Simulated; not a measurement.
# Al3GaN4: the cost of one run

Program: an electronic-structure code. Level of theory: DFT PBE, scalar-relativistic, plane waves, PAW. These are calculated values, not measurements.

16 further runs of the same task are left out: 16 set aside as unsound or not needed.

## Step 1: The system as given

Symmetry: P-43m, No. 215, cubic system. Conventional cell: a = 4.439 Å, b = 4.439 Å, c = 4.439 Å, α = 90.00°, β = 90.00°, γ = 90.00°. Al (site symmetry -42m) has 4 N at 1.91 Å as nearest neighbours. Ga (site symmetry -43m) is surrounded by 4 N at 1.97 Å. Around N (site symmetry 3m) lie 3 Al at 1.91 Å and 1 Ga at 1.97 Å.

Coordinates:

```cif
data_structure
_symmetry_space_group_name_H-M 'P-43m'
_symmetry_Int_Tables_number 215
_cell_length_a 4.4386
_cell_length_b 4.4386
_cell_length_c 4.4386
_cell_angle_alpha 90.000
_cell_angle_beta 90.000
_cell_angle_gamma 90.000
_cell_volume 87.44
loop_
_atom_site_label
_atom_site_type_symbol
_atom_site_symmetry_multiplicity
_atom_site_Wyckoff_symbol
_atom_site_fract_x
_atom_site_fract_y
_atom_site_fract_z
_atom_site_occupancy
Al1 Al 3 c 0.50000 0.50000 0.00000 1
Ga1 Ga 1 a 0.00000 0.00000 0.00000 1
N1 N 4 e 0.74405 0.74405 0.25595 1
```

It goes back to an entry of the Materials Project, which need not be the stable form.

It is the result of an earlier relaxation at this level (volume 10.93 Å³/atom; gap on the mesh: 3.31 eV).

## Step 2: The scan

The energy is mapped over volume and the cell's shape.

First coordinate, volume per atom: 7 values from 9.18 to 12.68 Å³. Second coordinate, c/a of the conventional cell: 7 values from 0.834 to 1.200.

Nothing else is relaxed (fractional coordinates fixed). Energies count from the relaxed crystal. Points are written as (first, second).

## Step 3: Point (9.18 Å³, 0.941)

File input.yaml:

```yaml
crystal:
  lattice:
    - [4.2736324403, 0.0, 0.0]
    - [0.0, 4.2736324403, 0.0]
    - [0.0, 0.0, 4.0219154896]
  atoms:
    - { symbol: Al, position: [0.5, 0.5, 0.0] }
    - { symbol: Al, position: [0.5, 0.0, 0.5] }
    - { symbol: Al, position: [0.0, 0.5, 0.5] }
    - { symbol: Ga, position: [0.0, 0.0, 0.0] }
    - { symbol: "N", position: [0.7440500565, 0.7440500565, 0.2559499435] }
    - { symbol: "N", position: [0.7440500565, 0.2559499435, 0.7440500565] }
    - { symbol: "N", position: [0.2559499435, 0.7440500565, 0.7440500565] }
    - { symbol: "N", position: [0.2559499435, 0.2559499435, 0.2559499435] }
basis:
  ecutwfc: 520.0
kpoints:
  mp_grid: { grid: [6, 6, 6] }
hamiltonian:
  xc: pbe
scf:
  occupations: { method: gaussian, width: 0.05 }
output:
  forces: true
  stress: true
  eigenvalues: true
```

Run with:

```console
$ dft run input.yaml --threads 2 --pin off --max-ram 4096MiB --backend cpu --events-out ev --progress --plain --runs-dir out
```

**Question.** How long does this run take on 2 threads of Intel Xeon at 2.50GHz (Skylake/Cascade Lake), shared host, and how much memory does it need?

About 8.7 s, with a peak of 0.4 GiB.
